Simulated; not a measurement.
# CoGe: magnetic states, part 2 of 3

The task, for CoGe: find which magnetic order is lowest.

DFT PBEsol, scalar-relativistic, plane waves, PAW.

### Step 3. Relaxing from the start: ferromagnetic

File input.yaml:

```yaml
crystal:
  lattice:
    - [1.4418352157, 1.4418352157, 3.4155250292]
    - [1.4418352157, 3.4155250292, 1.4418352157]
    - [3.4155250292, 1.4418352157, 1.4418352157]
  atoms:
    - { symbol: Co, position: [0.0, 0.0, 0.0], spin: 2.0 }
    - { symbol: Ge, position: [0.5, 0.5, 0.5] }
basis:
  ecutwfc: 420
kpoints:
  mp_grid: { grid: [18, 18, 18] }
hamiltonian:
  xc: pbesol
scf:
  occupations: { method: gaussian, width: 0.1 }
  lower_state_search: "off"
output:
  forces: true
  stress: true
  eigenvalues: true
  populations: true
  write_density: true
  write_potential: true
  elf: true
  volumetric_format: npy
magnetization:
  spin_polarized: true
relax:
  adjacent_minimum: "off"
  f_tol: 0.01
  max_steps: 60
  cell: { stress_tol: 0.05 }
```

Run with:

```sh
$ dft run input.yaml --threads 1 --pin off --max-ram 2560MiB --backend cpu --events-out ev --progress --plain --runs-dir out
```

Log:

```text
Warning: RAYON_NUM_THREADS=1 ignored (pool sized by the plan → 1); use --threads N
basis.fft_grid_basis auto: the FFT boxes are laid along the combinations [[1, -1, 0], [0, 1, 0], [0, -1, 1]] of the cell's own vectors, 2.791, 3.978 and 2.791 Å long. The dense box has 20×27×20 points. Along the cell's own vectors, as sized, it would have 27×27×27, 1.82 times as many. Of the 12 symmetry operations that the crystal satisfies within crystal.symmetry.tolerance (time reversal apart; of a slab, those that keep its plane) the dense box along the cell's own vectors carries 12, and the one as laid loses 8 of those. basis.fft_grid_basis: typed keeps the cell's own vectors: state it where this run's energies or levels are differenced outside the engine with another run's, or held beside a run that keeps those vectors. Those combinations have planes normal to reciprocal vector 3, as the cell's own vectors have. Each planar average written beside output.write_density, output.write_potential has a row for each plane of the box: 20. The volumetric files lie along those combinations, not along the cell's own vectors: a cube or XSF file states them, and fields.json those of NumPy files.
Engine: dft, x86_64-unknown-linux-gnu
Pseudopotentials: kind: paw
Pseudopotential: Co, paw, valence charge 17, recommended cutoff 420 eV (normal), Co.paw
Pseudopotential: Ge, paw, valence charge 14, recommended cutoff 420 eV (normal), Ge.paw
Functional definition: PBEsol
  exchange = pbesol_x
  correlation = pbesol_c
Crystal: 2 atoms, lattice volume = 24.538 Å³
Basis set: ecut = 420 eV, 499 PW (Γ), FFT grids on a1−a2, a2, −a2+a3, exchange–correlation on 40×54×40 points (8 copies of the dense FFT grid, shifted against one another)
Bands: 21, of which v1, the nominal top of the filled ones, is band 16 counted from 1 (15 counted from 0)
Symmetry: 12 space group operations
Space group: R-3m (ITA 166), of the structure as read, at distance tolerance 2.9e-5 Å
Magnetic group: BNS 166.97 (UNI 1327), of the structure as read, at distance tolerance 2.9e-5 Å
k-points: 580 of 5832
Non-local potential: Co, projectors of the file, l = 0: 3, l = 1: 2, l = 2: 3, l = 3: 1
Non-local potential: Ge, projectors of the file, l = 0: 2, l = 1: 2, l = 2: 3, l = 3: 1
PAW form: soft (Blöchl's): semilocal exchange-correlation on the pseudo side does not see the compensation charge
PAW frozen core: Co, regenerated for the run's functional, and the local potential with it (the file was generated under x = pbe(κ = 0.804, μ = 0.2195149727645171), c = pbe(β = 0.06672455060314922))
PAW frozen core: Ge, regenerated for the run's functional, and the local potential with it (the file was generated under x = pbe(κ = 0.804, μ = 0.2195149727645171), c = pbe(β = 0.06672455060314922))
PAW one-centre angular grid: Co, 590 points (default); XC on 64 Gauss nodes
PAW one-centre angular grid: Ge, 590 points (default); XC on 64 Gauss nodes
Initial density: superposition of atomic densities (chi_scale 0.1, normalization cell)
Starting moments: Σ|m| = 2 μB on 1 of 2 sites
Initial wavefunctions: pseudopotential atomic-orbital guess
Functional: x = pbesol(κ = 0.804, μ = 0.12345679012345678), c = pbesol(β = 0.046)
SCF iter   1: F=—  HF=-9346.855678 eV  |F-HF|=—  |Δ(HF+E_count)|=         —  Δρ=1.41e-1 (↑4.54e-2 ↓1.41e-1)  dr2=3.61e0  dr2_m=1.76e0  M=0.770 μB ∫|m|=0.923 μB  β_m=0.30  ethr=3.10e-3  ⟨swp⟩=5.0  Hψ=95243  notcnv=0
preconditioner: auto → none  [metal: Δε(μ)=0.003 eV  Ē_g=18.989 eV  σ=0.100 eV  W_gap=0.02  n_scr=8 (ndim 8)  ℏωp=36.0 eV  f_vac=0.000  D(μ)=1.71/eV (n_scr^D=22)  sad-step TF]
SCF iter   2: F=—  HF=-9346.631385 eV  |F-HF|=—  |Δ(HF+E_count)|=   2.24e-1  Δρ=7.55e-2 (↑7.55e-2 ↓4.91e-2)  dr2=4.24e-1  dr2_m=7.53e-1  M=0.835 μB ∫|m|=0.988 μB  β_m=0.30  ethr=3.10e-3  ⟨swp⟩=2.0  Hψ=43329  notcnv=0  defer=1231
SCF iter   3: F=—  HF=-9346.550084 eV  |F-HF|=—  |Δ(HF+E_count)|=   8.13e-2  Δρ=5.25e-2 (↑5.25e-2 ↓4.56e-2)  dr2=1.14e-1  dr2_m=5.05e-1  M=0.764 μB ∫|m|=0.923 μB  β_m=0.30  ethr=1.37e-3  ⟨swp⟩=2.1  Hψ=36332  notcnv=0  defer=1212
SCF iter   4: F=—  HF=-9346.551134 eV  |F-HF|=—  |Δ(HF+E_count)|=   1.05e-3  Δρ=4.06e-2 (↑4.06e-2 ↓3.54e-2)  dr2=9.53e-3  dr2_m=3.21e-1  M=0.721 μB ∫|m|=0.880 μB  β_m=0.30  ethr=3.69e-4  ⟨swp⟩=2.4  Hψ=39771  notcnv=0  defer=1213
SCF iter   5: F=—  HF=-9346.577102 eV  |F-HF|=—  |Δ(HF+E_count)|=   2.60e-2  Δρ=3.41e-2 (↑3.41e-2 ↓3.36e-2)  dr2=5.69e-4  dr2_m=2.57e-1  M=0.652 μB ∫|m|=0.810 μB  β_m=0.30  ethr=3.07e-5  ⟨swp⟩=2.0  Hψ=40614  notcnv=0  defer=1199
SCF iter   6: F=—  HF=-9346.595096 eV  |F-HF|=—  |Δ(HF+E_count)|=   1.80e-2  Δρ=3.05e-2 (↑3.05e-2 ↓2.91e-2)  dr2=6.53e-4  dr2_m=2.00e-1  M=0.598 μB ∫|m|=0.752 μB  β_m=0.30  ethr=1.84e-6  ⟨swp⟩=2.0  Hψ=40906  notcnv=0  defer=1198
SCF iter   7: F=—  HF=-9346.608095 eV  |F-HF|=—  |Δ(HF+E_count)|=   1.30e-2  Δρ=2.55e-2 (↑2.55e-2 ↓2.54e-2)  dr2=1.32e-4  dr2_m=1.46e-1  M=0.560 μB ∫|m|=0.707 μB  β_m=0.30  ethr=1.84e-6  ⟨swp⟩=2.0  Hψ=41850  notcnv=0  defer=1198
SCF iter   8: F=—  HF=-9346.617809 eV  |F-HF|=—  |Δ(HF+E_count)|=   9.71e-3  Δρ=2.41e-2 (↑2.28e-2 ↓2.41e-2)  dr2=8.12e-4  dr2_m=1.23e-1  M=0.511 μB ∫|m|=0.653 μB  β_m=0.30  ethr=4.25e-7  ⟨swp⟩=2.0  Hψ=42647  notcnv=0  defer=1190
SCF iter   9: F=—  HF=-9346.625299 eV  |F-HF|=—  |Δ(HF+E_count)|=   7.49e-3  Δρ=2.12e-2 (↑1.99e-2 ↓2.12e-2)  dr2=8.71e-4  dr2_m=9.47e-2  M=0.477 μB ∫|m|=0.612 μB  β_m=0.30  ethr=4.25e-7  ⟨swp⟩=2.0  Hψ=42092  notcnv=0  defer=1183
Mixer restart at iter 9: flushing history
spin-set hold released at iteration 9 (site moments contracting): the magnetisation degrees of freedom join the quasi-Newton model from the next iteration; the mixer history was flushed
SCF iter  10: F=—  HF=-9346.630910 eV  |F-HF|=—  |Δ(HF+E_count)|=   5.61e-3  Δρ=1.87e-2 (↑1.87e-2 ↓1.66e-2)  dr2=8.69e-4  dr2_m=6.96e-2  M=0.453 μB ∫|m|=0.580 μB  β_m=0.44  ethr=4.25e-7  ⟨swp⟩=2.4  Hψ=41536  notcnv=0  defer=1178
SCF iter  11: F=—  HF=-9346.704801 eV  |F-HF|=—  |Δ(HF+E_count)|=   7.39e-2  Δρ=4.39e-2 (↑1.28e-2 ↓4.39e-2)  dr2=5.86e-1  dr2_m=5.84e-2  M=0.295 μB ∫|m|=0.397 μB  β_m=0.11  ethr=4.25e-7  ⟨swp⟩=3.8  Hψ=68609  notcnv=0  defer=1192  recentre
SCF iter  12: F=—  HF=-9346.640239 eV  |F-HF|=—  |Δ(HF+E_count)|=   6.46e-2  Δρ=1.36e-2 (↑1.36e-2 ↓1.12e-2)  dr2=1.02e-3  dr2_m=3.44e-2  M=0.392 μB ∫|m|=0.502 μB  β_m=0.49  ethr=4.25e-7  ⟨swp⟩=3.1  Hψ=74186  notcnv=0  defer=1248
SCF iter  13: F=—  HF=-9346.650346 eV  |F-HF|=—  |Δ(HF+E_count)|=   1.01e-2  Δρ=2.16e-3 (↑2.16e-3 ↓2.06e-3)  dr2=1.63e-5  dr2_m=9.87e-4  M=0.237 μB ∫|m|=0.296 μB  β_m=0.74  ethr=4.25e-7  ⟨swp⟩=2.9  Hψ=51495  notcnv=0  defer=1246
SCF iter  14: F=—  HF=-9346.651003 eV  |F-HF|=—  |Δ(HF+E_count)|=   6.57e-4  Δρ=1.84e-3 (↑8.08e-4 ↓1.84e-3)  dr2=2.15e-4  dr2_m=3.88e-4  M=0.212 μB ∫|m|=0.260 μB  β_m=0.87  ethr=5.25e-8  ⟨swp⟩=2.6  Hψ=42843  notcnv=0  defer=1246
SCF iter  15: F=—  HF=-9346.651254 eV  |F-HF|=—  |Δ(HF+E_count)|=   2.51e-4  Δρ=4.48e-4 (↑4.48e-4 ↓2.88e-4)  dr2=4.19e-5  dr2_m=2.07e-6  M=0.185 μB ∫|m|=0.222 μB  β_m=0.73  ethr=5.25e-8  ⟨swp⟩=2.9  Hψ=44832  notcnv=0  defer=1246
SCF iter  16: F=—  HF=-9346.651235 eV  |F-HF|=—  |Δ(HF+E_count)|=   1.89e-5  Δρ=1.69e-4 (↑1.69e-4 ↓1.51e-4)  dr2=2.98e-7  dr2_m=5.68e-6  M=0.181 μB ∫|m|=0.218 μB  β_m=0.87  ethr=5.25e-8  ⟨swp⟩=2.0  Hψ=41440  notcnv=0  defer=1246
SCF iter  17: F=—  HF=-9346.651240 eV  |F-HF|=—  |Δ(HF+E_count)|=   4.53e-6  Δρ=4.67e-5 (↑2.36e-5 ↓4.67e-5)  dr2=3.43e-7  dr2_m=1.85e-7  M=0.176 μB ∫|m|=0.211 μB  β_m=0.75  ethr=9.62e-10  ⟨swp⟩=3.0  Hψ=44019  notcnv=0  defer=1246
iter 18 did not close the SCF: its close was put off for a magnetic moment that had not settled (scf_convergence_deferred on its scf_iter line)
SCF iter  18: F=-9346.651240 eV  HF=-9346.651240 eV  |F-HF|=1.96e-8  |Δ(HF+E_count)|=   1.26e-7  Δρ=1.08e-5 (↑1.08e-5 ↓8.07e-6)  dr2=2.37e-8  dr2_m=1.42e-8  M=0.175 μB ∫|m|=0.210 μB  β_m=0.77  ethr=3.23e-10  ⟨swp⟩=10.8  Hψ=165151  notcnv=0
iter 19 did not close the SCF: its close was put off for a magnetic moment that had not settled (scf_convergence_deferred on its scf_iter line)
SCF iter  19: F=-9346.651240 eV  HF=-9346.651240 eV  |F-HF|=1.91e-9  |Δ(HF+E_count)|=   7.33e-9  Δρ=6.89e-6 (↑6.18e-6 ↓6.89e-6)  dr2=4.54e-10  dr2_m=9.49e-9  M=0.175 μB ∫|m|=0.210 μB  β_m=0.82  ethr=7.65e-11  ⟨swp⟩=5.1  Hψ=127508  notcnv=0
iter 20 did not close the SCF: its close was put off for a magnetic moment that had not settled (scf_convergence_deferred on its scf_iter line)
SCF iter  20: F=-9346.651240 eV  HF=-9346.651240 eV  |F-HF|=1.82e-11  |Δ(HF+E_count)|=   8.45e-9  Δρ=3.31e-6 (↑2.84e-6 ↓3.31e-6)  dr2=3.21e-10  dr2_m=2.04e-9  M=0.175 μB ∫|m|=0.210 μB  β_m=0.73  ethr=1.46e-12  ⟨swp⟩=4.5  Hψ=124722  notcnv=0
SCF iter  21: F=-9346.651240 eV  HF=-9346.651240 eV  |F-HF|=2.91e-11  |Δ(HF+E_count)|=   1.70e-9  Δρ=3.07e-7 (↑2.44e-7 ↓3.07e-7)  dr2=3.81e-11  dr2_m=7.09e-12  M=0.175 μB ∫|m|=0.210 μB  ethr=1.04e-12  ⟨swp⟩=4.3  Hψ=118017  notcnv=0
SCF 1 converged in 21 iterations: F = -9346.651240 eV  dr2 = 3.81e-11
relax step   1: F+E_penalty+E_count = -9346.65123963 eV  Δ(F+E_penalty+E_count) = +0.000e0 eV  max|allowed force component| = 1.515e-28 eV/Å  Δτ_max = 0.0000 Å  P = +0.001 GPa  Ω = 24.538 Å³  (21 SCF iters, dr2 threshold 1.00e-7 eV, accepted)
Initial density: handed on by an earlier stage of this run
Starting moments: Σ|m| = 2 μB on 1 of 2 sites; this step starts from the density that it was given
Initial wavefunctions: pseudopotential atomic-orbital guess (no wavefunctions were taken with the density)
iter 1 solved again at ethr=1.86e-8 eV; its pass at ethr=3.10e-3 eV (dr2=5.76e-6 eV) is discarded
SCF iter   1: F=—  HF=-9346.651237 eV  |F-HF|=—  |Δ(HF+E_count)|=         —  Δρ=7.50e-7 (↑6.54e-7 ↓7.50e-7)  dr2=4.01e-10  dr2_m=7.91e-12  M=0.175 μB ∫|m|=0.210 μB  β_m=0.30  ethr=1.86e-8  ⟨swp⟩=3.3  Hψ=169977  notcnv=0
preconditioner: auto → none  [metal: Δε(μ)=0.002 eV  Ē_g=19.526 eV  σ=0.100 eV  W_gap=0.01  n_scr=8 (ndim 8)  ℏωp=36.0 eV  f_vac=0.000  D(μ)=1.67/eV (n_scr^D=22)]
SCF iter   2: F=—  HF=-9346.651240 eV  |F-HF|=—  |Δ(HF+E_count)|=   2.36e-6  Δρ=2.11e-6 (↑1.51e-6 ↓2.11e-6)  dr2=2.46e-9  dr2_m=2.38e-11  M=0.175 μB ∫|m|=0.210 μB  β_m=0.30  ethr=1.29e-12  ⟨swp⟩=3.0  Hψ=50109  notcnv=0
SCF iter   3: F=—  HF=-9346.651240 eV  |F-HF|=—  |Δ(HF+E_count)|=  2.42e-10  Δρ=4.34e-7 (↑3.30e-7 ↓4.34e-7)  dr2=1.02e-10  dr2_m=3.27e-12  M=0.175 μB ∫|m|=0.210 μB  β_m=0.65  ethr=1.29e-12  ⟨swp⟩=2.0  Hψ=28828  notcnv=0
SCF iter   4: F=—  HF=-9346.651240 eV  |F-HF|=—  |Δ(HF+E_count)|=  7.28e-12  Δρ=4.92e-7 (↑2.70e-7 ↓4.92e-7)  dr2=1.18e-10  dr2_m=3.85e-12  M=0.175 μB ∫|m|=0.210 μB  β_m=0.63  ethr=1.00e-12  ⟨swp⟩=1.3  Hψ=25287  notcnv=0
SCF iter   5: F=—  HF=-9346.651240 eV  |F-HF|=—  |Δ(HF+E_count)|=  5.46e-12  Δρ=3.96e-7 (↑1.92e-7 ↓3.96e-7)  dr2=6.62e-11  dr2_m=2.73e-12  M=0.175 μB ∫|m|=0.210 μB  β_m=0.76  ethr=1.00e-12  ⟨swp⟩=1.0  Hψ=24360  notcnv=0
SCF iter   6: F=-9346.651240 eV  HF=-9346.651240 eV  |F-HF|=0.00e0  |Δ(HF+E_count)|=  7.28e-12  Δρ=6.34e-8 (↑6.34e-8 ↓4.23e-8)  dr2=1.68e-13  dr2_m=5.68e-13  M=0.175 μB ∫|m|=0.210 μB  ethr=1.00e-12  ⟨swp⟩=4.0  Hψ=94300  notcnv=0
SCF 2 converged in 6 iterations: F = -9346.651240 eV  dr2 = 1.68e-13
relax step   2: F+E_penalty+E_count = -9346.65123963 eV  Δ(F+E_penalty+E_count) = -3.274e-11 eV  max|allowed force component| = 2.104e-28 eV/Å  Δτ_max = 0.0000 Å  P = +0.001 GPa  Ω = 24.538 Å³  stress off target by 2.95e-3 GPa  SCF on the basis re-selected at this cell (its energy is not comparable with the rows above)  (6 SCF iters)
basis re-selected at this cell: Δ(F+E_penalty+E_count) = -3.274e-11 eV, ΔP = -0.000 GPa vs the last step (what re-selecting the basis moved, of the pressure what is left beyond the Pulay correction that the steps carried, after the strain that the cell walked since its last selection, with what the two solves' SCF thresholds leave and, on support functions, any second-order correction that the steps lacked; it is no measure of the basis error at this ecutwfc). This SCF's stress stands 2.95e-3 GPa from its target on what of the cell is left free (relax.cell.stress_tol is 5.00e-2 GPa) and its largest allowed force component is 2.10e-28 eV/Å (relax.f_tol is 1.00e-2 eV/Å): within both
SCF converged after 6 iterations
Magnetization: 0.1751 μB (15.5876 up, 15.4124 down)
Absolute magnetization: 0.2104 μB (∫|ρ↑−ρ↓|, with the PAW one-centre terms)
Spin contamination: 0.0028 ħ² per cell (⟨S²⟩ above its minimum at these occupations)
Per-site moments (μB) at R_I (Å): [(0.1917513736289338, 1.0022666017723731), (-0.005310675471356101, 1.0022666017723731)]
Free energy (F): -9346.651240 eV
Harris-Foulkes:  -9346.651240 eV  (|F-HF|=0.00e0)
Internal energy: -9346.642904 eV  (E = F + TS)
E sigma→0 (E₀):  -9346.647072 eV
Entropy (-TS):   -0.008336 eV (-4.168 meV/atom)
Fermi energy:    17.228038 eV
--- Per-component energies (eV) ---
  E_band       = -294.859639
  E_kinetic    = 570.290661
  E_local      = -4868.990477  (includes V_loc(G=0)·N_el)
  E_nonlocal   = 881.514215
  E_hartree    = 2100.487011
  E_xc         = -234.379145
  E_vxc        = -271.484499  (∫ρ·V_xc dr)
  E_paw        = -3465.583706  (= ΣΔE_a)
  E_vpaw       = -807.163900  (= ΣTr[D̂ρ^β])
  E_aug_tail   = 0.000305  (compensation charges beyond the density's cutoff)
  E_ewald      = -4331.088124
  E_core_change = 1.106355  (= ΣΔE_core)
  E_smearing   = -0.008336  (= −TS)
  E_closure    = -0.000000  (closes the sum)
  Σ components = -9346.651240   (vs F -9346.651240, Δ=0.00e0)
--- Forces (eV/Å), atoms counted from 1 ---
  atom   1  Co     0.00000000     0.00000000     0.00000000
  atom   2  Ge    -0.00000000    -0.00000000    -0.00000000
  max |Σ_I F_I| component: 1.85e-28 eV/Å
--- Stress (GPa, compression-positive) ---
        0.000601      -0.001775      -0.001775
       -0.001775       0.000601      -0.001775
       -0.001775      -0.001775       0.000601
  P = ⅓ Tr σ = 0.0006 GPa (0.006 kbar)
--- Band table (eV; the first three rows and the last of 1160) ---
  k-point 0 ↑: bands = ["-77.2819", "-40.8614", "-40.6395", "-40.6395", "-7.5591", "-7.5591", "-7.4674", "-7.3821", "-7.3821", "3.2916", "13.7632", "14.6575", "15.6693", "15.6693", "16.1726", "16.1726", "21.1264", "26.6908", "26.6908", "32.2830", "33.1505"]
  k-point 1 ↑: bands = ["-77.2816", "-40.8611", "-40.6418", "-40.6400", "-7.5601", "-7.5542", "-7.4640", "-7.3848", "-7.3826", "3.3753", "13.7738", "14.5775", "15.6632", "15.7027", "16.1495", "16.3084", "21.1735", "26.0298", "26.5229", "31.2278", "33.4089"]
  k-point 2 ↑: bands = ["-77.2809", "-40.8603", "-40.6484", "-40.6417", "-7.5636", "-7.5400", "-7.4537", "-7.3925", "-7.3841", "3.6259", "13.7676", "14.4698", "15.5848", "15.7965", "16.0864", "16.6638", "21.3257", "24.4784", "26.1093", "30.1607", "32.1637"]
  k-point 579 ↓: bands = ["-77.0570", "-40.7276", "-40.3778", "-40.3778", "-7.5579", "-7.5579", "-7.4592", "-7.3771", "-7.3771", "4.6865", "9.0842", "15.2535", "15.7137", "15.7137", "16.3398", "16.3398", "27.6277", "27.6277", "29.9208", "31.1288", "31.1288"]
--- Relaxed structure (1 steps of the walk, 1 accepted, 1 SCFs on fresh bases) ---
  F+E_penalty+E_count = -9346.65123963 eV   max|allowed force component| = 2.104e-28 eV/Å   (the final SCF, on the basis selected at the relaxed cell)
  cell:  # Å, volume = 24.5382 Å³
    - [1.4418352157, 1.4418352157, 3.4155250292]
    - [1.4418352157, 3.4155250292, 1.4418352157]
    - [3.4155250292, 1.4418352157, 1.4418352157]
  atoms:
    - { symbol: Co, position: [0.0, 0.0, 0.0] }
    - { symbol: Ge, position: [0.5, 0.5, 0.5] }
--- Löwdin populations: 2 sites ---
  site symbol       q [e]    m [muB]
     0     Co     16.6016     0.1891
     1     Ge     14.2199    -0.0095
  spilling = 0.005757 (of n_electrons = 31.000000)
```

Wall time 99 s (1 thread of Oxide Virtual Turin-like (Zen 5), shared host); peak memory 0.8 GiB.

Relaxation path:

```
step  energy from step 1 (eV/cell)  largest force component (eV/Å)  pressure (GPa)  volume (Å³)
   1                        0.0000                          0.0000            0.00        24.54
   2                        0.0000                          0.0000            0.00        24.54
```

Step 1 is the start. Step 2 repeats the geometry before it on a plane-wave basis chosen anew for that cell, so its energy need not be comparable with the rows above.

Lengths and angles in the start's conventional setting:

|  | before | after | change |
| --- | --- | --- | --- |
| a (Å) | 2.791 | 2.791 | 0.0 % |
| b (Å) | 2.791 | 2.791 | 0.0 % |
| c (Å) | 10.911 | 10.911 | 0.0 % |
| volume (Å³/atom) | 12.27 | 12.27 | 0.0 % |
| shortest distance (Å) | 2.430 | 2.430 | 0.0 % |
| space group (0.01 Å) | R-3m | R-3m | same |

Forces and stress were held to the start's 12 operations: a distortion of lower symmetry was not tested.

By site:

| atom | moment in the atom's sphere (μB) | Löwdin electrons |
| --- | --- | --- |
| Co1 | 0.19 | 16.60 |
| Ge2 | -0.01 | 14.22 |

The Löwdin counts miss 0.18 of the 31 electrons, which the atomic orbitals do not span, so they are no charges.

The maps below are laid out on this run's own conventional cell (a, b, c = 2.791, 2.791, 10.911 Å).

Density in a lattice plane of the grid's cell (edges 2.79 and 10.91 Å, at 0.000 of the third edge), which holds Co and Ge.

Ten even steps from ' ' (0.15 e/Å³) to '@' (56.91 e/Å³):
```
..          
            
            
            
            
            
            
            
            
@@..      ..
            
            
            
            
            
            
            
            
..          
@@..      ..
```
Columns run along the first of these edges and rows up along the second, over one cell in 6 and 20 even steps from the bottom left corner. Atoms in the plane (fractional): Co at (0.00, 0.00), Ge at (1.00, 0.50).

ELF in the same plane.

Ten even steps from ' ' (0.04) to '@' (0.98):
```
==::..--..::
::::------::
::----------
..::------::
..::------::
............
--::......::
====::..::==
..--------::
    ------  
..::--------
====::..::==
--::......::
............
..::------::
..::------::
::----------
::::------::
==::..--..::
@@**..::..**
```
Columns run along the first of these edges and rows up along the second, over one cell in 6 and 20 even steps from the bottom left corner. Atoms in the plane (fractional): Co at (0.00, 0.00), Ge at (1.00, 0.50).

Both are smooth fields of the valence electrons: close to the nuclei they are not physical.

Spin density (up less down) in a lattice plane of the grid's cell (edges 2.79 and 10.91 Å, at 0.000 of the third edge), which holds Co and Ge.

Values in e/Å³, 12 rows by 6 columns:
```
0.00 0.00 0.00 0.00 0.00 0.00
0.00 0.00 0.00 0.00 0.00 0.00
0.00 0.00 0.00 0.00 0.00 0.00
0.00 0.00 0.01 0.02 0.01 0.00
0.00 0.00 0.00 0.00 0.00 0.00
0.00 0.00 0.00 0.00 0.00 0.00
0.00 0.00 0.00 0.00 0.00 0.00
0.00 0.00 0.01 0.02 0.01 0.00
0.00 0.00 0.00 0.00 0.00 0.00
0.00 0.00 0.00 0.00 0.00 0.00
0.00 0.00 0.00 0.00 0.00 0.00
0.83 0.19 0.01 0.00 0.01 0.19
```
Columns run along the first of these edges and rows up along the second, over one cell in 6 and 12 even steps from the bottom left corner. Atoms in the plane (fractional): Co at (0.00, 0.00), Ge at (1.00, 0.50).

Maxima of ELF outside the ion cores: 0.52 beside Ge, off the lines to its neighbours, 1.2 Å from Ge.

Result: -4673.3235 eV/atom at zero smearing, volume 12.27 Å³/atom and no gap on the mesh. Site moments in spheres: Co +0.19 μB; cell moment 0.18 μB. 

[end of part 2 of 3]
